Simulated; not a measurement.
**C5H10O2 (tetrahydrofurfuryl alcohol) at BLYP/6-31G(d) (spherical functions)**

Aim: the electronic atomisation energy of C5H10O2 (tetrahydrofurfuryl alcohol) at BLYP/6-31G* (spherical functions), from 4 runs. 

The results are computed with an electronic-structure code.

26 further runs of the same task are left out: 26 set aside as unsound or not needed. Runs told in other sessions of the task aren't counted.

**1. The structure to begin with**

The species is C5H10O2 (17 atoms), meant as a singlet with charge 0. SMILES: `OCC1CCCO1`. The coordinates come from a PBE0-D4/def2-TZVP relaxation. This is one conformer, not always the lowest.

Some bond lengths: O1–C2 1.404 Å, C2–C3 1.513 Å, C3–C4 1.530 Å, C4–C5 1.526 Å, C5–C6 1.516 Å, C3–O7 1.432 Å, C6–O7 1.416 Å, O1–H8 0.964 Å, C2–H9 1.102 Å, C2–H10 1.094 Å, C3–H11 1.096 Å, C4–H12 1.090 Å, C4–H13 1.095 Å, C5–H14 1.093 Å, C5–H15 1.091 Å, C6–H16 1.100 Å. Some angles: O1–C2–C3 111.8°, C2–C3–C4 113.7°, C2–C3–O7 108.7°, C4–C3–O7 106.7°, C3–C4–C5 103.4°, C4–C5–C6 101.4°, C5–C6–O7 104.8°, C3–O7–C6 109.2°, O1–C2–H9 111.2°, O1–C2–H10 107.3°.

**2. The energy at BLYP/6-31G(d) (spherical functions)**

The input, molecule.yaml:

```yaml
basis:
  gaussian:
    orbitals: 6-31G_st_-spherical.json
crystal:
  periodic: [false, false, false]
  atoms:
    - {symbol: O, position_ang: [0.704900, -2.363000, -1.453010]}
    - {symbol: C, position_ang: [0.453880, -0.982620, -1.511010]}
    - {symbol: C, position_ang: [0.717000, -0.308280, -0.182680]}
    - {symbol: C, position_ang: [0.365580, 1.180760, -0.169650]}
    - {symbol: C, position_ang: [-0.410440, 1.348580, 1.133320]}
    - {symbol: C, position_ang: [-1.072710, -0.009070, 1.264510]}
    - {symbol: O, position_ang: [-0.096710, -0.932210, 0.817090]}
    - {symbol: H, position_ang: [0.250880, -2.685590, -0.666750]}
    - {symbol: H, position_ang: [-0.586240, -0.778760, -1.811590]}
    - {symbol: H, position_ang: [1.110450, -0.564170, -2.279630]}
    - {symbol: H, position_ang: [1.758900, -0.487150, 0.105240]}
    - {symbol: H, position_ang: [1.250700, 1.814510, -0.227030]}
    - {symbol: H, position_ang: [-0.273100, 1.423140, -1.025300]}
    - {symbol: H, position_ang: [0.272610, 1.511320, 1.970850]}
    - {symbol: H, position_ang: [-1.124340, 2.173280, 1.106940]}
    - {symbol: H, position_ang: [-1.977110, -0.064640, 0.641220]}
    - {symbol: H, position_ang: [-1.344280, -0.276100, 2.287480]}
hamiltonian:
  xc: {name: BLYP}
accuracy: high
output:
  orbitals: {seedname: orbitals}
```

The basis set 6-31G* is read from a file made from the Basis Set Exchange's data (not shown).

Command:

```console
$ dft run molecule.yaml --threads 1 --pin off --max-ram 3480MiB --events-out events.jsonl --progress --plain --runs-dir runs
```

Standard output:

```text
Warning: RAYON_NUM_THREADS=1 ignored (pool sized by the plan → 1); use --threads N
Functional definition: BLYP
  name "BLYP"
  parameter beta = 0.0042
  parameter a = 0.04918
  parameter b = 0.132
  parameter c = 0.2533
  parameter d = 0.349
  exchange = b88_x(beta = beta)
  correlation = lyp_c(a = a, b = b, c = c, d = d)
3037 factors; integrals over basis functions are off by at most 5.6e-9 eV
mean field evaluation 1: about -9424.5825 eV, gradient 7.5e1 eV
mean field evaluation 2: about -9407.7786 eV, gradient 1.2e2 eV
mean field evaluation 4: about -9437.2061 eV, gradient 7.7e0 eV
mean field evaluation 8: about -9437.2894 eV, gradient 7.3e-1 eV
mean field evaluation 16: about -9437.2904 eV, gradient 5.2e-5 eV
mean field -9437.29044115 eV, -346.8140268872 hartree, gradient 7.5e-8 eV, S^2 0.000000; 0 other end points of the search recorded, 0 dependent functions left out
reference -9437.29049723 eV, -346.8140289478 hartree; 28, 28 occupied and 90, 90 virtual orbitals, 3037 factors
Total energy: -9437.29049723 eV, -346.8140289478 hartree
```

It took 19 s on 1 thread of Arm Neoverse V1, shared host; peak memory 0.43 GiB.

**3. The C atom, same level**

The input, in.yaml:

```yaml
crystal:
  periodic: [false, false, false]
  atoms:
    - symbol: C
      position_ang: [0.000000, 0.000000, 0.000000]
basis:
  gaussian: {orbitals: 6-31G_st_-spherical.json}
magnetization: {spin_polarized: true, initial_magnetization: 2}
hamiltonian: {xc: {name: BLYP}}
accuracy: high
```

The basis set 6-31G* is read from a file made from the Basis Set Exchange's data (not shown).

Run the same way, it converges to -37.82999 Eh (log not shown).

**4. The H atom at the same level**

The input, molecule.yaml:

```yaml
crystal:
  periodic: [false, false, false]
  atoms:
    - symbol: H
      position_ang: [0.000000, 0.000000, 0.000000]
basis:
  gaussian: {orbitals: "6-31G*"}
magnetization: {spin_polarized: true, initial_magnetization: 1}
accuracy: high
hamiltonian: {xc: {name: BLYP}}
```

Run the same way, it converges to -0.49545 Eh (log not shown).

**5. The O atom, same level**

The input, run.yaml:

```yaml
crystal:
  periodic: [false, false, false]
  atoms:
    - {symbol: O, position_ang: [0.000000, 0.000000, 0.000000]}
basis:
  gaussian:
    orbitals: 6-31G_st_-spherical.json
magnetization:
  spin_polarized: true
  initial_magnetization: 2
hamiltonian:
  xc: {name: BLYP}
accuracy: high
```

The basis set 6-31G* is read from a file made from the Basis Set Exchange's data (not shown).

Run the same way, it converges to -75.04555 Eh (log not shown).

**6. Outcome**

At BLYP/6-31G* (spherical functions):

| quantity | value |
| --- | --- |
| molecule: total energy | -346.81403 Eh |
| molecule: HOMO energy | -5.14 eV |
| molecule: LUMO energy | 1.58 eV |
| molecule: HOMO–LUMO gap | 6.72 eV |
| C atom: total energy | -37.82999 Eh |
| C atom: ⟨S²⟩ | 2.002 |
| H atom: total energy | -0.49545 Eh |
| H atom: ⟨S²⟩ | 0.750 |
| O atom: total energy | -75.04555 Eh |
| O atom: ⟨S²⟩ | 2.002 |
| electronic atomisation energy | 71.253 eV |

In words: Taking the molecule apart into free atoms costs 71.25 eV (6875 kJ/mol), before zero-point energy and without spin-orbit coupling.
